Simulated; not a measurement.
# GdN: from a guess to a relaxed structure, part 2 of 3

The task: take a trial cell of GdN to zero force and stress.

DFT PBE, scalar-relativistic, plane waves, PAW. The steps go on from the part before.

### 4 Coarse relaxation, continued

The end of the coarse run is made exact in the group found at a tolerance of 0.06 Å and reduced to its primitive cell.

input.yaml

```yaml
crystal:
  lattice:
    - [3.0336191738, 0.0, 0.0]
    - [0.0, 3.0336191738, 0.0]
    - [0.0, 0.0, 3.0336191738]
  atoms:
    - { symbol: Gd, position: [0.5, 0.5, 0.5], spin: 7.56 }
    - { symbol: "N", position: [0.0, 0.0, 0.0] }
basis:
  ecutwfc: 420
kpoints:
  mp_grid: { grid: [6, 6, 6] }
hamiltonian:
  xc: pbe
scf:
  occupations: { method: gaussian, width: 0.1 }
  lower_state_search: "off"
output:
  forces: true
  stress: true
  eigenvalues: true
  populations: true
magnetization:
  spin_polarized: true
relax:
  adjacent_minimum: "off"
  f_tol: 0.04
  max_steps: 70
  cell: { stress_tol: 0.4 }
```

Run with:

```sh
$ dft run input.yaml --threads 1 --pin off --max-ram 2560MiB --backend cpu --events-out ev --progress --plain --runs-dir out
```

The log of the run:

```text
[... 61 lines left out ...]
SCF 2 converged in 5 iterations: F = -9717.717909 eV  dr2 = 2.51e-10
relax step   2: F+E_penalty+E_count = -9717.71790852 eV  Δ(F+E_penalty+E_count) = -4.798e-8 eV  max|allowed force component| = 2.896e-29 eV/Å  Δτ_max = 0.0000 Å  P = -0.075 GPa  Ω = 27.918 Å³  stress off target by 7.52e-2 GPa  SCF on the basis re-selected at this cell (its energy is not comparable with the rows above)  (5 SCF iters)
basis re-selected at this cell: Δ(F+E_penalty+E_count) = -4.798e-8 eV, ΔP = +0.001 GPa vs the last step (what re-selecting the basis moved, of the pressure what is left beyond the Pulay correction that the steps carried, after the strain that the cell walked since its last selection, with what the two solves' SCF thresholds leave and, on support functions, any second-order correction that the steps lacked; it is no measure of the basis error at this ecutwfc). This SCF's stress stands 7.52e-2 GPa from its target on what of the cell is left free (relax.cell.stress_tol is 4.00e-1 GPa) and its largest allowed force component is 2.90e-29 eV/Å (relax.f_tol is 4.00e-2 eV/Å): within both
SCF converged after 5 iterations
Magnetization: 6.9892 μB (14.9946 up, 8.0054 down)
Absolute magnetization: 7.0883 μB (∫|ρ↑−ρ↓|, with the PAW one-centre terms)
Spin contamination: 0.0583 ħ² per cell (⟨S²⟩ above its minimum at these occupations)
Per-site moments (μB) at R_I (Å): [(6.864290366719459, 1.0837163988413234), (-0.046238267958332205, 1.0837163988413234)]
Free energy (F): -9717.717909 eV
Harris-Foulkes:  -9717.717909 eV  (|F-HF|=2.18e-10)
Internal energy: -9717.714756 eV  (E = F + TS)
E sigma→0 (E₀):  -9717.716332 eV
Entropy (-TS):   -0.003153 eV (-1.576 meV/atom)
Fermi energy:    16.759593 eV
--- Per-component energies (eV) ---
  E_band       = 111.750883
  E_kinetic    = 533.972022
  E_local      = -1742.845030  (includes V_loc(G=0)·N_el)
  E_nonlocal   = 336.004011
  E_hartree    = 719.944249
  E_xc         = -295.108572
  E_vxc        = -331.721379  (∫ρ·V_xc dr)
  E_paw        = -6576.967463  (= ΣΔE_a)
  E_vpaw       = -123.547359  (= ΣTr[D̂ρ^β])
  E_aug_tail   = 0.000090  (compensation charges beyond the density's cutoff)
  E_ewald      = -2692.714063
  E_smearing   = -0.003153  (= −TS)
  E_closure    = 0.000000  (closes the sum)
  Σ components = -9717.717909   (vs F -9717.717909, Δ=0.00e0)
--- Forces (eV/Å), atoms counted from 1 ---
  atom   1  Gd     0.00000000    -0.00000000     0.00000000
  atom   2  N     -0.00000000     0.00000000    -0.00000000
  max |Σ_I F_I| component: 5.57e-29 eV/Å
--- Stress (GPa, compression-positive) ---
       -0.075217       0.000000       0.000000
        0.000000      -0.075217       0.000000
        0.000000       0.000000      -0.075217
  P = ⅓ Tr σ = -0.0752 GPa (-0.752 kbar)
--- Band table (eV; the first three rows and the last of 40) ---
  k-point 0 ↑: bands = ["-27.8319", "-4.5058", "-4.5058", "-4.5058", "3.2318", "12.9550", "12.9550", "12.9550", "12.9771", "12.9771", "12.9771", "13.2024", "15.7830", "15.7830", "17.1045", "17.1045", "17.1045", "21.2046", "24.1207", "24.1207"]
  k-point 1 ↑: bands = ["-27.7906", "-5.0349", "-4.4594", "-4.4594", "3.6793", "12.8549", "12.9400", "12.9788", "12.9788", "13.0081", "13.0081", "13.1903", "14.8283", "16.0282", "16.7016", "16.7016", "18.0932", "22.5237", "24.0965", "24.0965"]
  k-point 2 ↑: bands = ["-27.7065", "-5.9500", "-4.3650", "-4.3650", "4.5471", "12.5240", "12.8763", "13.0077", "13.0077", "13.1173", "13.1173", "13.1663", "13.1713", "15.8966", "15.8966", "16.5640", "21.1540", "24.1855", "24.1855", "24.5628"]
  k-point 19 ↓: bands = ["-24.2497", "-3.4877", "-3.4877", "-3.4877", "5.1378", "12.2034", "12.2034", "12.2034", "18.1180", "18.1180", "18.1180", "18.3915", "18.4199", "18.4199", "18.4199", "25.2808", "25.2808", "25.2808", "28.7671", "28.7671"]
--- Relaxed structure (1 steps of the walk, 1 accepted, 1 SCFs on fresh bases) ---
  F+E_penalty+E_count = -9717.71790852 eV   max|allowed force component| = 2.896e-29 eV/Å   (the final SCF, on the basis selected at the relaxed cell)
  cell:  # Å, volume = 27.9179 Å³
    - [3.0336191738, 0.0, 0.0]
    - [0.0, 3.0336191738, 0.0]
    - [0.0, 0.0, 3.0336191738]
  atoms:
    - { symbol: Gd, position: [0.5, 0.5, 0.5] }
    - { symbol: N, position: [0.0, 0.0, 0.0] }
--- Löwdin populations: 2 sites ---
  site symbol       q [e]    m [muB]
     0     Gd     17.3159     7.0335
     1      N      5.6393    -0.0427
  spilling = 0.001947 (of n_electrons = 23.000000)
```

Run time: 12 s. Hardware: 1 thread of AMD EPYC (Zen 3), shared host; peak memory 0.33 GiB.

Site by site:

```csv
atom,moment in the atom's sphere (μB),Löwdin electrons
Gd1,6.86,17.32
N2,-0.05,5.64
```

(Continued in part 3 of 3.)
